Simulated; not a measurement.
# HfO2 (cubic fluorite): molecular dynamics, part 3 of 4

Aim: for HfO2 (cubic fluorite), 5 runs in a chain (molecular dynamics).

DFT PBE, scalar-relativistic, plane waves, PAW.

### 16 Positions and forces

Extended XYZ, with forces in eV/Å:

```xyz
24
Lattice="0.000 5.361 5.361 5.361 0.000 5.361 5.361 5.361 0.000" Properties=species:S:1:pos:R:3:forces:R:3 pbc="T T T" time_fs=150.0 T=3360 dE=3.1580
Hf    0.291   -1.194    0.058   -4.493    3.752    2.653
Hf    2.499    1.501   -0.267    0.727   -0.770   -0.550
Hf    3.066   -0.764    3.151   -3.846   -0.126    3.452
Hf    5.116    2.160    2.694    0.165   -0.131    1.063
Hf   -0.217    1.994    2.683   -0.585   -4.507    4.161
Hf    2.190    4.099    2.130    3.977    0.151    0.993
Hf    2.213    1.688    5.218    3.196   -1.636   -1.194
Hf    5.062    4.040    5.450   -1.055    1.276   -4.183
O     1.926   -0.331    0.389    1.631    0.990    1.281
O     4.431    4.483    1.691   -1.879   -0.509    0.629
O     3.941    0.323    4.827   -0.012   -0.705   -2.396
O     6.431    3.526    3.521   -0.580   -0.551    2.576
O     1.026    3.108    4.016    1.019   -1.387   -3.507
O     4.291    6.032    4.179    0.354   -2.308    1.264
O     4.388    4.765    7.162    1.847    0.181   -1.139
O     6.955    4.973    5.807   -0.602    1.192    1.168
O     3.654    3.021    3.915    0.308    0.531    2.629
O     7.159    6.152    3.365   -0.886    0.598   -0.056
O     6.261    2.658    6.394    0.849   -0.093    0.554
O     9.023    7.527    6.952   -1.857    0.675   -2.962
O     3.446    7.453    6.829   -0.957    0.062   -0.623
O     6.436    8.007    6.678   -0.036   -1.032   -3.532
O     6.354    5.865    8.772    1.213    0.095   -0.473
O     9.007    8.189    9.573    1.503    4.254   -1.807
24
Lattice="0.000 5.324 5.324 5.324 0.000 5.324 5.324 5.324 0.000" Properties=species:S:1:pos:R:3:forces:R:3 pbc="T T T" time_fs=300.0 T=3037 dE=4.2271
Hf    0.027   -0.442    0.054   -3.985   -1.134   -0.088
Hf    2.659    1.385   -0.293    3.929    3.734    2.958
Hf    2.553   -0.525    3.011    0.725   -2.793   -2.168
Hf    5.208    2.119    2.367   -1.056    1.798    3.308
Hf   -0.603    1.973    2.752    1.048    1.843   -0.969
Hf    2.486    4.329    2.125   -0.066   -1.634   -0.414
Hf    2.270    2.076    4.861    1.626    0.742    2.031
Hf    5.189    4.196    5.407   -1.680    0.622   -0.958
O     1.251    0.688    0.894    1.424   -0.385    1.341
O     3.750    5.784    1.785    1.351    0.175   -0.826
O     4.333    0.961    4.303   -0.699   -1.219    1.606
O     5.881    3.242    3.914    0.141    0.259    1.623
O     0.611    3.377    4.264    1.874   -1.216   -1.224
O     4.573    5.914    4.390   -2.028    1.670   -0.514
O     4.211    5.844    7.289   -1.362   -3.214   -2.317
O     7.037    5.285    5.164    0.922    0.363    2.412
O     3.392    3.230    3.524   -0.477    1.436   -0.066
O     7.256    6.580    3.207   -2.965    1.502   -1.962
O     6.265    3.092    6.599    1.696    0.352    3.033
O     8.937    8.641    6.559    1.484   -0.865   -1.274
O     4.009    8.320    6.164   -1.000    1.729    1.564
O     6.613    8.714    7.146    0.159    0.835   -3.442
O     6.980    6.239    8.925   -1.667   -3.318   -4.163
O     8.654    8.388    9.082    0.606   -1.282    0.510
24
Lattice="0.000 5.389 5.389 5.389 0.000 5.389 5.389 5.389 0.000" Properties=species:S:1:pos:R:3:forces:R:3 pbc="T T T" time_fs=450.0 T=2390 dE=5.0469
Hf   -0.730   -0.916   -0.273    5.952    4.864   -5.460
Hf    2.572    2.166   -0.583    1.256    0.863   -3.069
Hf    2.649   -0.148    1.731   -3.551   -4.303    1.357
Hf    5.104    2.123    2.811    1.237   -0.164   -0.627
Hf   -0.186    2.226    2.830   -1.075   -2.415   -0.980
Hf    2.364    4.674    2.383    0.990    3.485    1.516
Hf    2.405    2.263    5.241    2.620   -0.551    0.031
Hf    5.373    4.757    5.069   -1.122    0.137    0.016
O     1.670    1.065    0.469   -2.221   -2.558    2.200
O     3.525    6.652    1.750    1.634   -0.485    0.479
O     4.388    1.017    4.464   -1.738    0.120    1.426
O     6.502    3.194    4.017   -0.436    2.000    4.319
O     0.967    3.324    4.308   -1.111    0.724    1.238
O     4.371    6.531    4.470    0.546   -0.140   -0.959
O     4.305    5.975    7.093    3.880    2.336   -0.973
O     6.846    6.112    5.828   -1.551   -3.394    0.379
O     4.037    3.753    3.489   -1.200    0.563   -2.746
O     7.354    6.405    3.121   -2.077    1.517    1.918
O     6.322    3.488    7.293    0.628    1.119   -4.156
O     8.977    9.416    5.566   -0.640   -0.520    3.357
O     3.771    8.821    6.287   -4.294   -2.281    1.671
O     6.496    8.884    7.294    0.223    0.417   -4.263
O     6.537    6.073    8.633    2.816   -1.005   -0.016
O     9.373    9.179    8.500   -0.765   -0.329    3.340
24
Lattice="0.000 5.297 5.297 5.297 0.000 5.297 5.297 5.297 0.000" Properties=species:S:1:pos:R:3:forces:R:3 pbc="T T T" time_fs=600.0 T=2425 dE=2.0442
Hf    0.149   -0.275   -0.668   -2.436    2.624   -1.131
Hf    2.443    2.458   -0.407   -0.142   -0.879   -1.149
Hf    2.236   -0.354    2.003    1.186    1.321    1.707
Hf    4.913    2.699    2.183    2.168   -3.910    0.267
Hf    0.047    2.448    2.364   -1.963   -0.351   -0.868
Hf    2.612    4.745    2.031   -3.314    4.574    1.467
Hf    2.747    2.403    5.287   -4.624   -6.539   -1.711
Hf    4.872    5.101    4.713    1.212    2.333   -0.291
O     1.082    1.037    0.474    1.203    0.833    0.182
O     3.699    6.248    1.618    1.010    4.352   -3.599
O     3.980    1.601    4.101    0.496   -1.430   -0.442
O     6.408    3.597    3.753   -0.948    1.181    0.170
O     1.201    3.753    3.569    0.536   -2.605    1.383
O     3.437    6.268    3.961    2.795   -0.076    2.416
O     3.582    6.688    6.730   -1.237   -2.104   -0.043
O     6.204    6.652    5.884    0.202   -1.027   -1.839
O     3.789    4.021    3.294    2.211   -2.212    1.309
O     6.008    5.960    2.818    0.219    0.490    3.444
O     6.790    3.350    6.584   -2.549   -0.857   -2.502
O     8.972    9.063    5.988    3.422    5.115    1.316
O     3.882    9.024    5.849   -1.223    0.525   -0.381
O     6.083    9.292    6.324    2.900   -1.311    0.326
O     6.500    6.236    8.486   -1.653   -0.373   -0.478
O     8.995    8.980    8.434    0.531    0.327    0.448
```

### 17 Molecular dynamics

It takes the final geometry of step 12.

File input.yaml:

```yaml
crystal:
  lattice:
    - [0.0, 5.2970134974, 5.2970134974]
    - [5.2970134974, 0.0, 5.2970134974]
    - [5.2970134974, 5.2970134974, 0.0]
  atoms:
    - { symbol: Hf, position: [-0.1029961391, -0.0230485729, 0.051146985] }
    - { symbol: Hf, position: [-0.0370068271, -0.0398824955, 0.501084215] }
    - { symbol: Hf, position: [-0.0554295329, 0.4336162011, -0.0114232149] }
    - { symbol: Hf, position: [-0.0029456205, 0.4151250905, 0.5124392105] }
    - { symbol: Hf, position: [0.4497995871, -0.0035614364, 0.0124383141] }
    - { symbol: Hf, position: [0.3930029561, -0.0095972159, 0.5027085275] }
    - { symbol: Hf, position: [0.4665693383, 0.5315103249, -0.0129713436] }
    - { symbol: Hf, position: [0.4664993799, 0.4233251011, 0.4965087603] }
    - { symbol: O, position: [0.0404104821, 0.0489881587, 0.155343242] }
    - { symbol: O, position: [0.3933423525, -0.0878961224, 0.7862768172] }
    - { symbol: O, position: [0.1624669178, 0.6116957349, 0.1396927917] }
    - { symbol: O, position: [0.0889043553, 0.6195173034, 0.5902369173] }
    - { symbol: O, position: [0.5777903987, 0.0960429572, 0.130731044] }
    - { symbol: O, position: [0.6411762965, 0.1066493793, 0.5421232404] }
    - { symbol: O, position: [0.928458473, 0.3420325161, 0.3341552572] }
    - { symbol: O, position: [0.5977027853, 0.513182785, 0.6580838657] }
    - { symbol: O, position: [0.3327891903, 0.2889823431, 0.4263001602] }
    - { symbol: O, position: [0.2615458753, 0.2704769424, 0.86366472] }
    - { symbol: O, position: [0.2967330974, 0.9462101143, 0.33566293] }
    - { symbol: O, position: [0.5738285404, 0.5566427676, 1.1371041293] }
    - { symbol: O, position: [1.0374503116, 0.0667848244, 0.6661296068] }
    - { symbol: O, position: [0.8998641932, 0.2939790692, 0.854335968] }
    - { symbol: O, position: [0.7760815274, 0.825862262, 0.4011913239] }
    - { symbol: O, position: [0.7946694684, 0.7975937399, 0.9005633605] }
scf:
  occupations: { method: gaussian, width: 0.05 }
output:
  forces: true
  stress: true
hamiltonian:
  xc: pbe
basis:
  ecutwfc: 440
kpoints:
  mp_grid: { grid: [2, 2, 2] }
md:
  timestep: 2.0
  n_steps: 300
  ensemble: npt_langevin
  temperature: 3070
  pressure: 0.0
  fix_cell: [shape]
  initial_velocities: maxwell_boltzmann
  seed: 4
```

Command:

```console
> dft run input.yaml --threads 8 --pin off --max-ram 10240MiB --backend cpu --events-out ev --progress --plain --runs-dir out
```

The program printed (excerpt; [...] marks lines left out):

```text
Warning: md: disabling space-group detection — thermal motion breaks the input geometry's symmetry, so no spatial operation reduces the k-mesh or symmetrises the density; time reversal is kept, so that k and −k are solved as one point where they differ and the mesh holds both, and exact [...]
Warning: RAYON_NUM_THREADS=8 ignored (pool sized by the plan → 8); use --threads N
[...]
Pseudopotentials: kind: paw
Pseudopotential: Hf, paw, valence charge 26, recommended cutoff 420 eV (normal), Hf.paw
Pseudopotential: O, paw, valence charge 6, recommended cutoff 420 eV (normal), O.paw
[...]
md step    47: t =    94.00 fs  T =  2807.0 K  F+E_penalty+E_count = -134882.13026066 eV  E_kin = 8.707872 eV  conserved = -134874.74829528 eV  P_inst = -1.3211 GPa  V = 305.8695 Å³  selection 1  (8 SCF iters)
[...]
md step    59: t =   118.00 fs  T =  2151.7 K  F+E_penalty+E_count = -134880.74568446 eV  E_kin = 6.674956 eV  conserved = -134874.73765417 eV  P_inst = -5.8891 GPa  V = 308.8626 Å³  selection 1  (8 SCF iters)
md step    61: t =   122.00 fs  T =  2214.0 K  F+E_penalty+E_count = -134881.05451686 eV  E_kin = 6.868321 eV  conserved = -134874.74269925 eV  P_inst = -7.0824 GPa  V = 309.0444 Å³  selection 1  (8 SCF iters)
```

### 18 The log goes on

Output, continued (excerpt; [...] marks lines left out):

```text
md step    63: t =   126.00 fs  T =  2445.3 K  F+E_penalty+E_count = -134881.29463137 eV  E_kin = 7.585920 eV  conserved = -134874.74203234 eV  P_inst = -7.5484 GPa  V = 309.3323 Å³  selection 1  (8 SCF iters)
[...]
md step    97: t =   194.00 fs  T =  2401.5 K  F+E_penalty+E_count = -134881.68212094 eV  E_kin = 7.449943 eV  conserved = -134874.75870351 eV  P_inst = 5.0689 GPa  V = 302.9035 Å³  selection 1  (9 SCF iters)
[...]
md step   199: t =   398.00 fs  T =  2627.5 K  F+E_penalty+E_count = -134883.28592987 eV  E_kin = 8.151121 eV  conserved = -134874.73904371 eV  P_inst = 1.2333 GPa  V = 300.7773 Å³  selection 1  (8 SCF iters)
md step   201: t =   402.00 fs  T =  2445.8 K  F+E_penalty+E_count = -134882.72757187 eV  E_kin = 7.587517 eV  conserved = -134874.74306548 eV  P_inst = 1.5208 GPa  V = 300.9928 Å³  selection 1  (10 SCF iters)
```

### 19 The log goes on

The log, continued (excerpt; [...] marks lines left out):

```text
md step   203: t =   406.00 fs  T =  2730.2 K  F+E_penalty+E_count = -134883.01394835 eV  E_kin = 8.469643 eV  conserved = -134874.75249376 eV  P_inst = 0.9520 GPa  V = 301.3223 Å³  selection 1  (8 SCF iters)
[...]
md step   227: t =   454.00 fs  T =  2407.9 K  F+E_penalty+E_count = -134883.50328677 eV  E_kin = 7.469962 eV  conserved = -134874.72917883 eV  P_inst = -3.3558 GPa  V = 303.5517 Å³  selection 1  (9 SCF iters)
[...]
  final state: T = 3711.7 K   F+E_penalty+E_count = -134879.59141115 eV   E_kin = 11.514549 eV
  conserved energy: peak-to-peak 6.524e-2 eV (2.718e-3 eV/atom) over 600.0 fs
  cell: V = 301.5472 Å³ at the end; means of 301 rows, the approach among them: V = 301.2526 Å³, P_inst = -0.6160 GPa
  mean static stress (GPa): xx -5.8435  yy -5.7484  zz 0.2350  yz 0.5194  xz 1.0217  xy -1.0322
  the result is of one more SCF, on plane waves selected at the last cell: its energy does not rank with the rows'
```

It took 42 min on 8 threads of Arm Neoverse N1, shared host; peak memory 2.5 GiB.

### 20 The trajectory

One step in 12; energies are changes from step 0; msd is the mean square displacement from the start, the centre of mass held:

| time (fs) | T (K) | potential energy change (meV/atom) | conserved energy change (meV/atom) | volume (Å³/atom) | pressure (GPa) | msd O (Å²) | msd Hf (Å²) |
| --- | --- | --- | --- | --- | --- | --- | --- |
| 0.0 | 2942 | 0.0 | 0.00 | 12.39 | 4.5 | 0.000 | 0.000 |
| 24.0 | 1988 | 58.4 | 0.90 | 12.44 | 6.2 | 0.115 | 0.014 |
| 48.0 | 3127 | -73.6 | 0.13 | 12.63 | -2.9 | 0.217 | 0.037 |
| 72.0 | 3239 | -35.1 | 0.66 | 12.68 | -2.9 | 0.323 | 0.091 |
| 96.0 | 2564 | 24.6 | 0.35 | 12.76 | -1.6 | 0.372 | 0.173 |
| 120.0 | 1994 | 61.7 | 0.61 | 12.87 | -6.7 | 0.450 | 0.225 |
| 144.0 | 2417 | 7.1 | 0.25 | 12.95 | -9.8 | 0.421 | 0.226 |
| 168.0 | 2556 | -14.4 | 0.50 | 12.87 | -6.3 | 0.349 | 0.243 |
| 192.0 | 2324 | 34.4 | -0.33 | 12.64 | 5.2 | 0.323 | 0.271 |
| 216.0 | 3121 | -50.2 | -0.13 | 12.39 | -4.9 | 0.258 | 0.254 |
| 240.0 | 3975 | -68.7 | 0.04 | 12.18 | 1.1 | 0.324 | 0.223 |
| 264.0 | 2675 | 13.7 | 0.19 | 12.07 | 10.7 | 0.462 | 0.218 |
| 288.0 | 2665 | -52.1 | 0.15 | 12.12 | 1.5 | 0.565 | 0.215 |
| 312.0 | 3674 | -122.8 | -0.47 | 12.29 | -3.2 | 0.553 | 0.180 |
| 336.0 | 2931 | -39.9 | 0.02 | 12.41 | 0.8 | 0.452 | 0.177 |
| 360.0 | 2368 | 1.1 | 0.48 | 12.55 | 0.3 | 0.433 | 0.185 |
| 384.0 | 2804 | -47.2 | 0.87 | 12.55 | 0.3 | 0.433 | 0.191 |
| 408.0 | 2683 | -32.3 | 0.29 | 12.56 | 0.3 | 0.385 | 0.178 |
| 432.0 | 2260 | -73.3 | 1.27 | 12.65 | -5.8 | 0.338 | 0.169 |
| 456.0 | 2496 | -39.9 | 0.73 | 12.65 | -3.1 | 0.410 | 0.170 |
| 480.0 | 2376 | 61.8 | 0.44 | 12.65 | -3.4 | 0.505 | 0.198 |
| 504.0 | 3073 | -37.6 | -0.64 | 12.65 | -2.0 | 0.441 | 0.217 |
| 528.0 | 3839 | 21.7 | -0.62 | 12.68 | -4.1 | 0.436 | 0.212 |
| 552.0 | 3751 | 113.1 | -0.88 | 12.58 | 3.9 | 0.503 | 0.239 |
| 576.0 | 3960 | 153.3 | -0.48 | 12.50 | 5.8 | 0.560 | 0.289 |
| 600.0 | 3712 | 115.9 | -0.44 | 12.56 | -0.3 | 0.541 | 0.339 |

time (fs), T (K) and a bar:
```
      0.0       2942 ###############
     26.0       2111 
     52.0       2585 ########
     78.0       3095 #################
    104.0       2463 ######
    130.0       2509 #######
    156.0       2572 ########
    182.0       2115 
    208.0       2901 ##############
    234.0       3232 ####################
    260.0       2719 ###########
    286.0       2805 ############
    314.0       3589 ##########################
    340.0       2967 ###############
    366.0       2097 
    392.0       3095 #################
    418.0       3134 ##################
    444.0       2939 ##############
    470.0       2345 ####
    496.0       2113 
    522.0       3527 #########################
    548.0       3644 ###########################
    574.0       3842 ##############################
    600.0       3712 ############################
```

Pair distribution over the second half of the run:

| r (Å) | g O–O | g Hf–O | g Hf–Hf |
| --- | --- | --- | --- |
| 0.68 | 0.00 | 0.00 | 0.00 |
| 0.84 | 0.00 | 0.00 | 0.00 |
| 1.00 | 0.00 | 0.00 | 0.00 |
| 1.16 | 0.00 | 0.00 | 0.00 |
| 1.32 | 0.00 | 0.00 | 0.00 |
| 1.48 | 0.00 | 0.00 | 0.00 |
| 1.64 | 0.00 | 0.03 | 0.00 |
| 1.80 | 0.00 | 0.68 | 0.00 |
| 1.96 | 0.00 | 2.54 | 0.00 |
| 2.12 | 0.13 | 3.70 | 0.00 |
| 2.28 | 0.43 | 3.10 | 0.00 |
| 2.44 | 1.23 | 1.70 | 0.00 |
| 2.60 | 2.02 | 0.87 | 0.00 |
| 2.76 | 2.27 | 0.52 | 0.00 |
| 2.92 | 1.71 | 0.33 | 0.02 |

First peaks of g(r) that rise above 1 (not always the tallest), and, where a minimum follows, the mean number of second-named atoms round a first-named one up to the next minimum:

| pair | peak (Å) | height | minimum (Å) | neighbours |
| --- | --- | --- | --- | --- |
| O–O | 2.68 | 2.3 | - | - |
| Hf–O | 2.12 | 3.7 | - | - |

### 21 Snapshots as a file

Positions (Å) and forces (eV/Å):

```xyz
24
Lattice="0.000 5.375 5.375 5.375 0.000 5.375 5.375 5.375 0.000" Properties=species:S:1:pos:R:3:forces:R:3 pbc="T T T" time_fs=150.0 T=2504 dE=0.0765
Hf    0.069    0.215   -0.740    0.531   -3.047    1.241
Hf    2.525    2.685   -0.548    0.300    1.873   -0.311
Hf    2.541   -0.426    2.234   -1.438    0.837   -1.711
Hf    5.218    2.234    1.813    4.768    3.646    2.687
Hf   -0.301    2.191    2.248    0.720    3.215   -0.527
Hf    2.375    5.092    2.324    1.333   -2.788   -5.274
Hf    2.496    2.553    4.667    0.059   -2.442   -0.779
Hf    5.131    5.054    4.671    0.722   -1.482    1.944
O     1.284    1.472    0.526   -1.562   -0.579   -0.659
O     3.485    7.080    1.141    1.391   -0.405    0.639
O     4.153    1.364    3.884   -0.571    1.332   -0.522
O     6.542    3.520    3.623   -0.331    2.142   -0.033
O     1.019    3.944    3.328    1.385   -0.609    3.210
O     3.904    6.719    3.826    0.866   -0.602    0.263
O     3.845    6.551    6.715   -3.499   -2.257   -2.036
O     6.388    6.788    5.500   -2.283    0.075    2.169
O     3.830    3.892    3.042    0.644    0.094   -0.093
O     6.922    6.543    3.239   -1.248   -1.462   -2.290
O     5.855    4.144    6.460    0.124    0.122   -2.325
O     8.697    9.453    5.457    0.752    3.486    1.781
O     3.132   10.002    5.472    0.048   -2.616    1.077
O     5.904    9.486    6.407    0.845    0.430   -0.510
O     6.747    6.499    8.420   -2.797    2.034    1.825
O     9.351    9.321    8.406   -0.758   -0.995    0.231
24
Lattice="0.000 5.270 5.270 5.270 0.000 5.270 5.270 5.270 0.000" Properties=species:S:1:pos:R:3:forces:R:3 pbc="T T T" time_fs=300.0 T=2354 dE=0.1597
Hf   -0.516    0.019   -0.826    3.522    3.877    2.189
Hf    2.379    2.880   -0.552   -4.200   -1.280    2.338
Hf    2.434   -0.009    1.747   -1.727    2.183   -0.805
Hf    4.913    2.705    2.019    2.117   -1.720    2.977
Hf   -0.574    2.672    2.305    2.605   -1.292   -2.126
Hf    2.134    5.366    1.899   -1.388   -0.955    1.269
Hf    2.278    2.590    4.424    5.334   -4.855    3.773
Hf    4.864    5.124    4.441   -0.434    0.842    2.238
O     1.450    0.940   -0.006    1.368   -0.788    2.824
O     4.390    6.406    0.948   -2.410   -3.060    0.438
O     3.532    1.452    3.150    0.583   -0.225    2.408
O     6.144    3.845    3.573    0.054   -0.263    1.501
O     1.025    3.594    3.812   -7.979    6.700   -2.008
O     3.555    6.894    3.946    2.979   -1.774   -3.847
O     4.110    6.105    6.226    0.113   -0.631   -0.447
O     6.499    6.124    5.568    2.066    0.439   -0.413
O     3.584    4.147    3.207   -0.817    0.077   -0.896
O     6.423    6.646    2.894   -1.953   -1.608    0.112
O     6.350    3.560    6.580    1.872    2.192   -0.685
O     9.179    8.556    5.740   -0.411    3.370   -0.580
O     3.929    8.916    5.978   -2.235    2.109   -3.561
O     6.811    8.730    6.613   -0.964   -0.688   -1.605
O     5.996    6.488    8.460    1.323   -2.021   -3.524
O     8.723    9.424    8.694    0.582   -0.627   -1.569
24
Lattice="0.000 5.334 5.334 5.334 0.000 5.334 5.334 5.334 0.000" Properties=species:S:1:pos:R:3:forces:R:3 pbc="T T T" time_fs=450.0 T=2490 dE=-2.0856
Hf   -0.649    0.176   -0.934    1.151    3.897   -1.504
Hf    2.217    2.729   -0.764    0.904   -0.393    0.475
Hf    2.443    0.269    1.805    0.911    0.039   -0.304
Hf    5.064    2.795    1.975    0.021   -3.121   -2.886
Hf   -0.337    2.964    1.998   -2.451    0.014   -2.448
Hf    2.408    5.315    1.698    0.927    5.768    0.425
Hf    2.378    3.181    4.702    1.761   -1.992    0.996
Hf    5.151    5.647    4.218   -4.476   -1.395    5.297
O     0.925    1.489    0.038   -0.692   -1.204    0.730
O     3.524    7.040    0.735    0.587   -0.093   -0.400
O     3.172    1.522    3.504    0.590    0.522   -0.195
O     5.650    3.642    3.521    2.779    0.859    3.498
O     0.520    3.472    3.715    1.402    0.458    1.144
O     3.364    6.980    3.304    1.528    0.416    1.170
O     3.387    7.073    6.156    0.420    0.877   -0.064
O     6.219    6.432    5.769   -0.044    1.543   -2.692
O     3.429    4.432    3.197   -1.161   -1.624    0.543
O     5.944    6.081    2.655    2.135    2.327   -3.962
O     6.574    4.037    6.404   -1.381   -4.239   -1.170
O     9.451    9.782    5.900   -2.146   -0.994   -0.359
O     3.816    9.601    5.510   -1.423   -1.892    3.511
O     6.683    9.140    6.463    0.202    0.522   -1.157
O     6.101    6.259    8.145   -1.234    0.636    0.721
O     8.804    9.725    8.453   -0.311   -0.931   -1.372
24
Lattice="0.000 5.322 5.322 5.322 0.000 5.322 5.322 5.322 0.000" Properties=species:S:1:pos:R:3:forces:R:3 pbc="T T T" time_fs=600.0 T=3712 dE=2.7828
Hf   -0.260    0.355   -1.150    0.299   -1.002    2.696
Hf    2.598    2.499   -0.678   -1.717    1.948    2.176
Hf    2.339   -0.024    2.237   -2.341    0.494   -2.409
Hf    5.253    2.859    1.472   -4.186    1.560   -0.956
Hf   -0.338    2.962    1.999    2.512   -0.178   -3.557
Hf    2.357    6.022    1.782    0.736   -4.994   -1.165
Hf    2.141    2.657    4.433    2.608    1.092   -0.193
Hf    4.940    5.145    4.304   -1.243    1.465    1.346
O     1.611    1.022    0.265   -1.597    0.477   -0.600
O     3.916    7.221    0.625   -0.952   -4.115   -2.599
O     3.509    1.344    2.968    1.178    1.840    1.960
O     6.596    4.248    4.169    2.499   -0.640   -4.718
O     1.168    4.598    3.224   -0.242   -0.147    0.851
O     3.684    6.952    2.846   -0.273    0.620    4.432
O     4.012    6.765    5.652    2.373    1.314    0.365
O     6.739    6.391    5.361   -0.494    1.766    2.177
O     4.179    4.361    2.675   -0.140   -1.437   -0.199
O     6.129    6.686    3.132    1.101    1.709   -1.614
O     6.978    3.891    6.225   -0.010   -1.694    2.313
O     9.140    9.318    5.605    1.160    2.828   -0.540
O     4.396    9.555    5.530   -0.839    0.736   -2.234
O     6.719    9.184    5.864    0.480   -1.662    1.640
O     6.453    7.378    8.229    0.004   -1.880    0.187
O     9.240    9.596    8.309   -0.914   -0.101    0.642
```

(Part 3 of 4 ends here.)
